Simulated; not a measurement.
# Mg3Te: candidate structures, part 2 of 2

Aim: relax 2 candidate structures of Mg3Te by the same steps and rank them by energy.

DFT PBE, scalar-relativistic, plane waves, PAW. The steps go on from the part before.

### 5 Probe: one point at the start (candidate B)


File input.yaml:

```yaml
crystal:
  lattice:
    - [4.82372662, 0.0, 0.0]
    - [0.0, 4.82372662, 0.0]
    - [0.0, 0.0, 4.82372662]
  atoms:
    - { symbol: Mg, position: [0.5, 0.0, 0.0] }
    - { symbol: Mg, position: [0.0, 0.5, 0.0] }
    - { symbol: Mg, position: [0.0, 0.0, 0.5] }
    - { symbol: Te, position: [0.0, 0.0, 0.0] }
basis:
  ecutwfc: 420
kpoints:
  mp_grid: { grid: [4, 4, 4] }
hamiltonian:
  xc: pbe
scf:
  occupations: { method: gaussian, width: 0.1 }
  lower_state_search: "off"
output:
  forces: true
  stress: true
  eigenvalues: true
```

Run with:

```sh
$ dft run input.yaml --threads 1 --pin off --max-ram 2560MiB --backend cpu --events-out ev --progress --plain --runs-dir out
```

Log, cut to the lines that bear on the results:

```text
Warning: RAYON_NUM_THREADS=1 ignored (pool sized by the plan → 1); use --threads N
[...]
Pseudopotentials: kind: paw
Pseudopotential: Mg, paw, valence charge 10, recommended cutoff 420 eV (normal), Mg.paw
Pseudopotential: Te, paw, valence charge 16, recommended cutoff 420 eV (normal), Te.paw
Functional definition: PBE
[...]
Crystal: 4 atoms, lattice volume = 112.240 Å³
[...]
--- Forces (eV/Å), atoms counted from 1 ---
  atom   1  Mg    -0.00000000    -0.00000000     0.00000000
  atom   2  Mg     0.00000000    -0.00000000     0.00000000
  atom   3  Mg     0.00000000     0.00000000    -0.00000000
  atom   4  Te    -0.00000000    -0.00000000     0.00000000
[...]
--- Stress (GPa, compression-positive) ---
       19.989865      -0.000000       0.000000
       -0.000000      19.989865       0.000000
        0.000000       0.000000      19.989865
  P = ⅓ Tr σ = 19.9899 GPa (199.899 kbar)
--- Band table (eV; the first three rows and the last of 10) ---
[...]
```

Wall time 2.1 s (1 thread of Arm Neoverse V1, shared host); peak memory 0.33 GiB.

The probe gives pressure 20.0 GPa, largest force 0.00 eV/Å, gap on this mesh none (metal). With stress or forces this large, a rough relaxation on a coarse mesh goes ahead of the careful one.

### 6 Coarse relaxation (candidate B)

Edit input.yaml of step 5 so:

```diff
@@ -23 +23,6 @@
   eigenvalues: true
+relax:
+  adjacent_minimum: "off"
+  f_tol: 0.04
+  max_steps: 70
+  cell: { stress_tol: 0.4 }
```

Run with:

```sh
$ dft run input.yaml --threads 1 --pin off --max-ram 2560MiB --backend cpu --events-out ev --progress --plain --runs-dir out
```

Log:

```text
Warning: RAYON_NUM_THREADS=1 ignored (pool sized by the plan → 1); use --threads N
[... 9 set-up lines as earlier in the session ...]
Crystal: 4 atoms, lattice volume = 112.240 Å³
Basis set: ecut = 420 eV, 2109 PW (Γ), exchange–correlation on 72×72×72 points (8 copies of the dense FFT grid, shifted against one another)
Bands: 28, of which v1, the nominal top of the filled ones, is band 23 counted from 1 (22 counted from 0)
Symmetry: 48 space group operations
Space group: Pm-3m (ITA 221), of the structure as read, at distance tolerance 4.8e-5 Å
k-points: 10 of 64
[... 8 set-up lines as earlier in the session ...]
SCF iter   1: F=—  HF=-12745.963036 eV  |F-HF|=—  |Δ(HF+E_count)|=         —  Δρ=2.99e-3  dr2=1.39e-2  ethr=1.77e-3  ⟨swp⟩=6.9  Hψ=1427  notcnv=0
preconditioner: auto → LDOS  [metal: Δε(μ)=0.045 eV  Ē_g=6.254 eV  σ=0.100 eV  W_gap=0.24  n_scr=26 (ndim 8)  ℏωp=11.1 eV  f_vac=0.048  D(μ)=3.26/eV (n_scr^D=26)  β→1.0]
SCF iter   2: F=—  HF=-12745.962258 eV  |F-HF|=—  |Δ(HF+E_count)|=   7.78e-4  Δρ=7.72e-4  dr2=1.19e-3  ethr=3.03e-5  ⟨swp⟩=2.0  Hψ=421  notcnv=0
SCF iter   3: F=—  HF=-12745.962456 eV  |F-HF|=—  |Δ(HF+E_count)|=   1.98e-4  Δρ=2.06e-4  dr2=7.16e-5  ethr=2.59e-6  ⟨swp⟩=2.0  Hψ=362  notcnv=0
SCF iter   4: F=—  HF=-12745.962446 eV  |F-HF|=—  |Δ(HF+E_count)|=   1.02e-5  Δρ=8.62e-5  dr2=8.86e-6  ethr=1.56e-7  ⟨swp⟩=2.0  Hψ=387  notcnv=0
SCF iter   5: F=—  HF=-12745.962444 eV  |F-HF|=—  |Δ(HF+E_count)|=   2.23e-6  Δρ=1.77e-5  dr2=4.25e-7  ethr=1.93e-8  ⟨swp⟩=2.0  Hψ=387  notcnv=0
SCF iter   6: F=-12745.962444 eV  HF=-12745.962444 eV  |F-HF|=7.53e-9  |Δ(HF+E_count)|=   2.18e-7  Δρ=2.24e-6  dr2=1.26e-8  ethr=2.17e-10  ⟨swp⟩=7.9  Hψ=1239  notcnv=0
SCF 1 converged in 6 iterations: F = -12745.962444 eV  dr2 = 1.26e-8
relax step   1: F+E_penalty+E_count = -12745.96244408 eV  Δ(F+E_penalty+E_count) = +0.000e0 eV  max|allowed force component| = 1.700e-29 eV/Å  Δτ_max = 0.0000 Å  P = +19.990 GPa  Ω = 112.240 Å³  (6 SCF iters, dr2 threshold 1.00e-7 eV, accepted)
Crystal: 4 atoms, lattice volume = 129.468 Å³
Basis set: ecut = 420 eV, 2517 PW (Γ), exchange–correlation on 72×72×72 points (8 copies of the dense FFT grid, shifted against one another)
[... 2 set-up lines as earlier in the session ...]
iter 1 solved again at ethr=1.66e-5 eV; its pass at ethr=3.10e-3 eV (dr2=7.63e-3 eV) is discarded
SCF iter   1: F=—  HF=-12747.548673 eV  |F-HF|=—  |Δ(HF+E_count)|=         —  Δρ=2.77e-3  dr2=7.73e-3  ethr=1.66e-5  ⟨swp⟩=2.0  Hψ=1725  notcnv=0
preconditioner: auto → LDOS  [metal: Δε(μ)=0.078 eV  Ē_g=5.790 eV  σ=0.100 eV  W_gap=0.39  n_scr=26 (ndim 8)  ℏωp=10.3 eV  f_vac=0.045  D(μ)=3.76/eV (n_scr^D=26)  β→1.0]
SCF iter   2: F=—  HF=-12747.547253 eV  |F-HF|=—  |Δ(HF+E_count)|=   1.42e-3  Δρ=9.75e-4  dr2=1.66e-3  ethr=1.66e-5  ⟨swp⟩=2.0  Hψ=517  notcnv=0
SCF iter   3: F=—  HF=-12747.546668 eV  |F-HF|=—  |Δ(HF+E_count)|=   5.84e-4  Δρ=3.76e-4  dr2=2.01e-4  ethr=3.61e-6  ⟨swp⟩=2.0  Hψ=511  notcnv=0
SCF iter   4: F=—  HF=-12747.546626 eV  |F-HF|=—  |Δ(HF+E_count)|=   4.25e-5  Δρ=1.22e-4  dr2=2.44e-5  ethr=4.37e-7  ⟨swp⟩=2.0  Hψ=466  notcnv=0
SCF iter   5: F=—  HF=-12747.546629 eV  |F-HF|=—  |Δ(HF+E_count)|=   3.43e-6  Δρ=1.91e-5  dr2=9.68e-7  ethr=5.30e-8  ⟨swp⟩=2.0  Hψ=392  notcnv=0
SCF iter   6: F=-12747.546629 eV  HF=-12747.546629 eV  |F-HF|=3.72e-8  |Δ(HF+E_count)|=   1.98e-7  Δρ=6.32e-6  dr2=7.48e-8  ethr=8.70e-10  ⟨swp⟩=6.7  Hψ=1110  notcnv=0
SCF 2 converged in 6 iterations: F = -12747.546629 eV  dr2 = 7.48e-8
relax step   2: F+E_penalty+E_count = -12747.54662944 eV  Δ(F+E_penalty+E_count) = -1.584e0 eV  max|allowed force component| = 2.506e-29 eV/Å  Δτ_max = 0.0000 Å  P = +10.456 GPa  Ω = 129.468 Å³  energy of the carried Pulay correction = -1.199e-3 eV  (6 SCF iters, dr2 threshold 4.00e-7 eV, accepted)
Crystal: 4 atoms, lattice volume = 148.375 Å³
Basis set: ecut = 420 eV, 2945 PW (Γ), exchange–correlation on 72×72×72 points (8 copies of the dense FFT grid, shifted against one another)
iter 1 solved again at ethr=3.45e-5 eV; its pass at ethr=3.10e-3 eV (dr2=1.59e-2 eV) is discarded
SCF iter   1: F=—  HF=-12748.414605 eV  |F-HF|=—  |Δ(HF+E_count)|=         —  Δρ=2.59e-3  dr2=1.65e-2  ethr=3.45e-5  ⟨swp⟩=1.4  Hψ=1664  notcnv=0
preconditioner: auto → LDOS  [insulator: Δε(μ)=0.171 eV  Ē_g=5.298 eV  σ=0.100 eV  W_gap=0.60  n_scr=26 (ndim 8)  ℏωp=9.6 eV  f_vac=0.063  D(μ)=6.67/eV (n_scr^D=56)  ε∞_Penn≈4.3  β→1.0]
SCF iter   2: F=—  HF=-12748.410643 eV  |F-HF|=—  |Δ(HF+E_count)|=   3.96e-3  Δρ=1.03e-3  dr2=2.42e-3  ethr=3.45e-5  ⟨swp⟩=2.0  Hψ=504  notcnv=0
SCF iter   3: F=—  HF=-12748.409849 eV  |F-HF|=—  |Δ(HF+E_count)|=   7.94e-4  Δρ=4.53e-4  dr2=8.21e-4  ethr=5.26e-6  ⟨swp⟩=2.0  Hψ=483  notcnv=0
SCF iter   4: F=—  HF=-12748.409868 eV  |F-HF|=—  |Δ(HF+E_count)|=   1.91e-5  Δρ=2.36e-4  dr2=2.04e-4  ethr=1.78e-6  ⟨swp⟩=2.0  Hψ=393  notcnv=0
SCF iter   5: F=—  HF=-12748.409865 eV  |F-HF|=—  |Δ(HF+E_count)|=   3.26e-6  Δρ=6.40e-5  dr2=2.12e-5  ethr=4.44e-7  ⟨swp⟩=2.0  Hψ=324  notcnv=0
SCF iter   6: F=—  HF=-12748.409861 eV  |F-HF|=—  |Δ(HF+E_count)|=   3.89e-6  Δρ=1.61e-5  dr2=6.29e-7  ethr=4.61e-8  ⟨swp⟩=2.0  Hψ=340  notcnv=0
SCF iter   7: F=-12748.409861 eV  HF=-12748.409861 eV  |F-HF|=2.17e-8  |Δ(HF+E_count)|=   3.79e-8  Δρ=5.19e-6  dr2=4.42e-8  ethr=8.70e-10  ⟨swp⟩=7.8  Hψ=1211  notcnv=0
SCF 3 converged in 7 iterations: F = -12748.409861 eV  dr2 = 4.42e-8
relax step   3: F+E_penalty+E_count = -12748.40986098 eV  Δ(F+E_penalty+E_count) = -8.632e-1 eV  max|allowed force component| = 9.495e-30 eV/Å  Δτ_max = 0.0000 Å  P = +4.939 GPa  Ω = 148.375 Å³  energy of the carried Pulay correction = -2.334e-3 eV  (7 SCF iters, dr2 threshold 4.00e-7 eV, accepted)
[... 11 lines left out ...]
relax step   4: F+E_penalty+E_count = -12748.81177884 eV  Δ(F+E_penalty+E_count) = -4.019e-1 eV  max|allowed force component| = 7.034e-30 eV/Å  Δτ_max = 0.0000 Å  P = +1.379 GPa  Ω = 169.592 Å³  energy of the carried Pulay correction = -3.431e-3 eV  (6 SCF iters, dr2 threshold 4.00e-7 eV, accepted)
[... 10 lines left out ...]
relax step   5: F+E_penalty+E_count = -12748.84634748 eV  Δ(F+E_penalty+E_count) = -3.457e-2 eV  max|allowed force component| = 8.077e-29 eV/Å  Δτ_max = 0.0000 Å  P = -0.501 GPa  Ω = 183.605 Å³  energy of the carried Pulay correction = -4.071e-3 eV  (5 SCF iters, dr2 threshold 4.00e-7 eV, accepted)
[... 10 lines left out ...]
relax step   6: F+E_penalty+E_count = -12748.85313952 eV  Δ(F+E_penalty+E_count) = -6.792e-3 eV  max|allowed force component| = 7.613e-30 eV/Å  Δτ_max = 0.0000 Å  P = -0.025 GPa  Ω = 179.650 Å³  energy of the carried Pulay correction = -3.896e-3 eV  (5 SCF iters, dr2 threshold 4.00e-7 eV, accepted)
[... 12 lines left out ...]
relax step   7: F+E_penalty+E_count = -12748.93730639 eV  Δ(F+E_penalty+E_count) = -8.417e-2 eV  max|allowed force component| = 3.065e-30 eV/Å  Δτ_max = 0.0000 Å  P = +0.825 GPa  Ω = 179.650 Å³  stress off target by 8.25e-1 GPa  SCF on the basis re-selected at this cell (its energy is not comparable with the rows above)  (7 SCF iters)
[... 11 lines left out ...]
relax step   8: F+E_penalty+E_count = -12748.96184457 eV  Δ(F+E_penalty+E_count) = -2.454e-2 eV  max|allowed force component| = 4.728e-29 eV/Å  Δτ_max = 0.0000 Å  P = +0.358 GPa  Ω = 186.592 Å³  energy of the carried Pulay correction = -2.955e-4 eV  (5 SCF iters, dr2 threshold 4.00e-7 eV, accepted)
iter 1 solved again at ethr=4.19e-8 eV; its pass at ethr=3.10e-3 eV (dr2=1.93e-5 eV) is discarded
SCF iter   1: F=—  HF=-12748.961008 eV  |F-HF|=—  |Δ(HF+E_count)|=         —  Δρ=1.09e-4  dr2=1.49e-6  ethr=4.19e-8  ⟨swp⟩=4.2  Hψ=2166  notcnv=0
preconditioner: auto → LDOS  [insulator: Δε(μ)=0.276 eV  Ē_g=4.677 eV  σ=0.100 eV  W_gap=0.85  n_scr=26 (ndim 8)  ℏωp=8.6 eV  f_vac=0.118  D(μ)=4.64/eV (n_scr^D=26)  ε∞_Penn≈4.4  β→1.0]
SCF iter   2: F=—  HF=-12748.962089 eV  |F-HF|=—  |Δ(HF+E_count)|=   1.08e-3  Δρ=6.24e-6  dr2=2.45e-7  ethr=3.23e-9  ⟨swp⟩=2.9  Hψ=405  notcnv=0
SCF iter   3: F=—  HF=-12748.962089 eV  |F-HF|=—  |Δ(HF+E_count)|=   3.58e-8  Δρ=3.20e-6  dr2=5.57e-8  ethr=5.33e-10  ⟨swp⟩=2.0  Hψ=305  notcnv=0
SCF iter   4: F=-12748.962089 eV  HF=-12748.962089 eV  |F-HF|=7.19e-10  |Δ(HF+E_count)|=   1.94e-7  Δρ=9.18e-7  dr2=2.19e-9  ethr=5.57e-12  ⟨swp⟩=5.6  Hψ=1289  notcnv=0
SCF 9 converged in 4 iterations: F = -12748.962089 eV  dr2 = 2.19e-9
relax step   9: F+E_penalty+E_count = -12748.96208908 eV  Δ(F+E_penalty+E_count) = -2.445e-4 eV  max|allowed force component| = 9.499e-30 eV/Å  Δτ_max = 0.0000 Å  P = +0.356 GPa  Ω = 186.592 Å³  stress off target by 3.56e-1 GPa  SCF on the basis re-selected at this cell (its energy is not comparable with the rows above)  (4 SCF iters)
basis re-selected at this cell: Δ(F+E_penalty+E_count) = -2.445e-4 eV, ΔP = -0.002 GPa vs the last step (what re-selecting the basis moved, of the pressure what is left beyond the Pulay correction that the steps carried, after the strain that the cell walked since its last selection, with what the two solves' SCF thresholds leave and, on support functions, any second-order correction that the steps lacked; it is no measure of the basis error at this ecutwfc). This SCF's stress stands 3.56e-1 GPa from its target on what of the cell is left free (relax.cell.stress_tol is 4.00e-1 GPa) and its largest allowed force component is 9.50e-30 eV/Å (relax.f_tol is 4.00e-2 eV/Å): within both
SCF converged after 4 iterations
Free energy (F): -12748.962089 eV
Harris-Foulkes:  -12748.962089 eV  (|F-HF|=7.19e-10)
Internal energy: -12748.938918 eV  (E = F + TS)
E sigma→0 (E₀):  -12748.950504 eV
Entropy (-TS):   -0.023171 eV (-5.793 meV/atom)
Fermi energy:    2.728749 eV
--- Per-component energies (eV) ---
  E_band       = -1569.425745
  E_kinetic    = 402.197785
  E_local      = -8404.424419  (includes V_loc(G=0)·N_el)
  E_nonlocal   = -20.947248
  E_hartree    = 3566.541429
  E_xc         = -205.813028
  E_vxc        = -209.175660  (∫ρ·V_xc dr)
  E_paw        = -5542.445248  (= ΣΔE_a)
  E_vpaw       = -470.159744  (= ΣTr[D̂ρ^β])
  E_aug_tail   = -0.000212  (compensation charges beyond the density's cutoff)
  E_ewald      = -2544.047978
  E_smearing   = -0.023171  (= −TS)
  E_closure    = 0.000000  (closes the sum)
  Σ components = -12748.962089   (vs F -12748.962089, Δ=0.00e0)
--- Forces (eV/Å), atoms counted from 1 ---
  atom   1  Mg     0.00000000    -0.00000000     0.00000000
  atom   2  Mg     0.00000000    -0.00000000    -0.00000000
  atom   3  Mg    -0.00000000    -0.00000000     0.00000000
  atom   4  Te     0.00000000    -0.00000000     0.00000000
  max |Σ_I F_I| component: 2.09e-29 eV/Å
--- Stress (GPa, compression-positive) ---
        0.356369      -0.000000       0.000000
       -0.000000       0.356369      -0.000000
        0.000000       0.000000       0.356369
  P = ⅓ Tr σ = 0.3564 GPa (3.564 kbar)
--- Band table (eV; the first three rows and the last of 10) ---
  k-point 0: bands = ["-74.6406", "-74.6405", "-74.6405", "-41.4074", "-41.4074", "-41.4074", "-41.4073", "-41.4073", "-41.4073", "-41.3813", "-41.3813", "-41.3813", "-35.2250", "-35.2250", "-35.2101", "-35.2101", "-35.2101", "-9.8982", "-1.6606", "-1.6606", "-1.6606", "0.1529", "1.7905", "1.7905", "5.3854", "5.3854", "5.3854", "6.3413"]
  k-point 1: bands = ["-74.6405", "-74.6405", "-74.6405", "-41.4074", "-41.4074", "-41.4074", "-41.4073", "-41.4073", "-41.4073", "-41.3814", "-41.3813", "-41.3813", "-35.2250", "-35.2247", "-35.2101", "-35.2101", "-35.2101", "-9.8731", "-2.2210", "-1.6245", "-1.6245", "0.6000", "1.9283", "2.5267", "4.5618", "4.5618", "4.7698", "5.3327"]
  k-point 2: bands = ["-74.6405", "-74.6405", "-74.6405", "-41.4074", "-41.4074", "-41.4074", "-41.4074", "-41.4074", "-41.4073", "-41.3816", "-41.3813", "-41.3813", "-35.2250", "-35.2243", "-35.2101", "-35.2101", "-35.2101", "-9.8476", "-2.6027", "-1.5870", "-1.5870", "0.8886", "2.0991", "3.0456", "4.0743", "4.0743", "4.6890", "5.8785"]
  k-point 9: bands = ["-74.6405", "-74.6405", "-74.6405", "-41.4078", "-41.4078", "-41.4078", "-41.4070", "-41.4070", "-41.4070", "-41.3824", "-41.3812", "-41.3812", "-35.2240", "-35.2240", "-35.2101", "-35.2101", "-35.2101", "-9.7495", "-2.3651", "-2.3651", "-2.3651", "2.3059", "2.3059", "2.3059", "4.7634", "4.7634", "4.7634", "4.9253"]
--- Relaxed structure (7 steps of the walk, 7 accepted, 2 SCFs on fresh bases) ---
  F+E_penalty+E_count = -12748.96208908 eV   max|allowed force component| = 9.499e-30 eV/Å   (the final SCF, on the basis selected at the relaxed cell)
  cell:  # Å, volume = 186.5917 Å³
    - [5.714313797787358, -9.00585405309982e-34, 1.1555579666323419e-33]
    - [-9.00585405309982e-34, 5.714313797787358, 5.456801509097168e-34]
    - [1.1555579666323419e-33, 6.098778157226247e-34, 5.714313797787359]
  atoms:
    - { symbol: Mg, position: [0.5, 1.2184505150805289e-39, 4.0615013890973407e-39] }
    - { symbol: Mg, position: [8.529152923837644e-39, 0.5, -2.4369008455638903e-39] }
    - { symbol: Mg, position: [1.5027555276800787e-38, 1.096605368550345e-38, 0.49999999999999994] }
    - { symbol: Te, position: [-3.6959662879121493e-38, 9.341453390095036e-39, -2.4369008455601813e-39] }
```

Wall time 25 s (1 thread of Arm Neoverse V1, shared host); peak memory 0.39 GiB.

The steps of the relaxation:

```
step  E - E(step 1) (eV/cell)  largest force component (eV/Å)  pressure (GPa)  volume (Å³)
   1                   0.0000                          0.0000           19.99       112.24
   2                  -1.5842                          0.0000           10.46       129.47
   3                  -2.4474                          0.0000            4.94       148.38
   4                  -2.8493                          0.0000            1.38       169.59
   5                  -2.8839                          0.0000           -0.50       183.60
   6                  -2.8907                          0.0000           -0.02       179.65
   7                  -2.9749                          0.0000            0.83       179.65
   8                  -2.9994                          0.0000            0.36       186.59
   9                  -2.9996                          0.0000            0.36       186.59
```

Step 1 is the start. Steps 7, 9 each repeat the geometry before them on a plane-wave basis chosen anew, so the energy can jump there without any move.

|  | before | after | change |
| --- | --- | --- | --- |
| a (Å) | 4.824 | 5.714 | +18.5 % |
| b (Å) | 4.824 | 5.714 | +18.5 % |
| c (Å) | 4.824 | 5.714 | +18.5 % |
| volume (Å³/atom) | 28.06 | 46.65 | +66.2 % |
| shortest distance (Å) | 2.412 | 2.857 | +18.5 % |
| space group (0.01 Å) | Pm-3m | Pm-3m | same |

The run keeps the 48 symmetry operations of the start, so it could not have lowered the symmetry.

### 7 The relaxation (candidate B)

File input.yaml:

```yaml
crystal:
  lattice:
    - [5.7143137978, 0.0, 0.0]
    - [0.0, 5.7143137978, 0.0]
    - [0.0, 0.0, 5.7143137978]
  atoms:
    - { symbol: Mg, position: [0.5, 0.0, 0.0] }
    - { symbol: Mg, position: [0.0, 0.5, 0.0] }
    - { symbol: Mg, position: [0.0, 0.0, 0.5] }
    - { symbol: Te, position: [0.0, 0.0, 0.0] }
basis:
  ecutwfc: 420
kpoints:
  mp_grid: { grid: [8, 8, 8] }
hamiltonian:
  xc: pbe
scf:
  occupations: { method: gaussian, width: 0.1 }
output:
  forces: true
  stress: true
  eigenvalues: true
relax:
  adjacent_minimum: "off"
  f_tol: 0.01
  max_steps: 80
  cell: { stress_tol: 0.05 }
```

Run with:

```sh
$ dft run input.yaml --threads 1 --pin off --max-ram 2560MiB --backend cpu --events-out ev --progress --plain --runs-dir out
```

Log, cut to the lines that bear on the results:

```text
Warning: RAYON_NUM_THREADS=1 ignored (pool sized by the plan → 1); use --threads N
[...]
[... 4 set-up lines as earlier in the session ...]
[...]
Crystal: 4 atoms, lattice volume = 186.592 Å³
[...]
  cell:  # Å, volume = 195.7346 Å³
    - [5.806162308685886, 1.2277803395468625e-33, -2.5679065925163148e-34]
    - [-1.8456828633711007e-34, 5.806162308685886, 0.0]
    - [-6.419766481290786e-34, 0.0, 5.806162308685886]
  atoms:
    - { symbol: Mg, position: [0.5, -6.337659680570614e-47, 2.0435958973364928e-47] }
    - { symbol: Mg, position: [3.295224883425567e-46, 0.5, -1.0217751086055702e-47] }
    - { symbol: Mg, position: [8.4042413544139e-46, 7.966652799909056e-47, 0.5] }
    - { symbol: Te, position: [4.4191773447190925e-46, -6.976808163447409e-47, 3.065325325816711e-47] }
```

It took 45 s on 1 thread of Arm Neoverse V1, shared host; peak memory 0.47 GiB.

Step by step:

| step | E - E(step 1) (eV/cell) | largest force component (eV/Å) | pressure (GPa) | volume (Å³) |
| --- | --- | --- | --- | --- |
| 1 | 0.0000 | 0.0000 | 0.57 | 186.59 |
| 2 | -0.0111 | 0.0000 | 0.31 | 190.73 |
| 3 | -0.0162 | 0.0000 | 0.04 | 195.73 |
| 4 | -0.0166 | 0.0000 | 0.04 | 195.73 |

Step 1 is the start. Step 4 repeats the geometry before it on a plane-wave basis chosen anew for that cell, so its energy need not be comparable with the rows above.

|  | before | after | change |
| --- | --- | --- | --- |
| a (Å) | 5.714 | 5.806 | +1.6 % |
| b (Å) | 5.714 | 5.806 | +1.6 % |
| c (Å) | 5.714 | 5.806 | +1.6 % |
| volume (Å³/atom) | 46.65 | 48.93 | +4.9 % |
| shortest distance (Å) | 2.857 | 2.903 | +1.6 % |
| space group (0.01 Å) | Pm-3m | Pm-3m | same |

Forces and stress were held to the start's 48 operations: a distortion of lower symmetry was not tested.

### 8 Variant: xc pbesol, ecutwfc left out

File input.yaml:

```yaml
crystal:
  lattice:
    - [5.8061623087, 0.0, 0.0]
    - [0.0, 5.8061623087, 0.0]
    - [0.0, 0.0, 5.8061623087]
  atoms:
    - { symbol: Mg, position: [0.5, 0.0, 0.0] }
    - { symbol: Mg, position: [0.0, 0.5, 0.0] }
    - { symbol: Mg, position: [0.0, 0.0, 0.5] }
    - { symbol: Te, position: [0.0, 0.0, 0.0] }
kpoints:
  mp_grid: { grid: [8, 8, 8] }
hamiltonian:
  xc: pbesol
scf:
  occupations: { method: gaussian, width: 0.1 }
output:
  forces: true
  eigenvalues: true
  stress: true
```

Run with:

```sh
$ dft run input.yaml --threads 1 --pin off --max-ram 2560MiB --backend cpu --events-out ev --progress --plain --runs-dir out
```

Log, cut to the lines that bear on the results:

```text
Warning: RAYON_NUM_THREADS=1 ignored (pool sized by the plan → 1); use --threads N
[...]
[... 3 set-up lines as earlier in the session ...]
Functional definition: PBEsol
[...]
Crystal: 4 atoms, lattice volume = 195.735 Å³
[...]
--- Forces (eV/Å), atoms counted from 1 ---
  atom   1  Mg    -0.00000000    -0.00000000    -0.00000000
  atom   2  Mg     0.00000000     0.00000000    -0.00000000
  atom   3  Mg     0.00000000     0.00000000    -0.00000000
  atom   4  Te    -0.00000000     0.00000000     0.00000000
[...]
--- Stress (GPa, compression-positive) ---
       -0.522684      -0.000000       0.000000
       -0.000000      -0.522684       0.000000
        0.000000       0.000000      -0.522684
  P = ⅓ Tr σ = -0.5227 GPa (-5.227 kbar)
--- Band table (eV; the first three rows and the last of 35) ---
[...]
```

Wall time 11 s (1 thread of Arm Neoverse V1, shared host); peak memory 0.45 GiB.

```csv
run,ending,energy change,pressure (GPa),gap (eV),force (eV/Å),cycles,time
step 7,converged,-,0.0,0.00,0.00,-,45 s
variant,converged,not comparable,-0.5,0.00,0.00,7,11 s
```

A change of functional puts the total energy on another scale; the pressure goes from 0.0 to -0.5 GPa. At this fixed cell a lower pressure means that this functional prefers a smaller volume than the reference.

### 9 Ranking

This closing draws on all 2 parts.

Formation energies count from the elements, computed with the same settings in runs not shown here.

| candidate | start | space group at the end | atoms | volume (Å³/atom) | energy above the lowest (meV/atom) | gap on the mesh (eV) | formation energy (eV/atom) |
| --- | --- | --- | --- | --- | --- | --- | --- |
| A | Na3As type (P6_3/mmc, No. 194) | P6_3/mmc | 8 | 27.05 | 0.0 | 0.00 | +0.047 |
| B | ReO3 type (Pm-3m, No. 221) | Pm-3m | 4 | 48.93 | 525.2 | 0.00 | +0.573 |

What this shows: The lowest is A, in P6_3/mmc; B follows 525 meV/atom higher. Other structures, not tried here, may lie lower. The lowest formation energy here, +0.05 eV/atom, is positive, so the elements lie lower than the structures tried; another structure of the compound can lie lower. The runs treat Te without spin-orbit coupling.
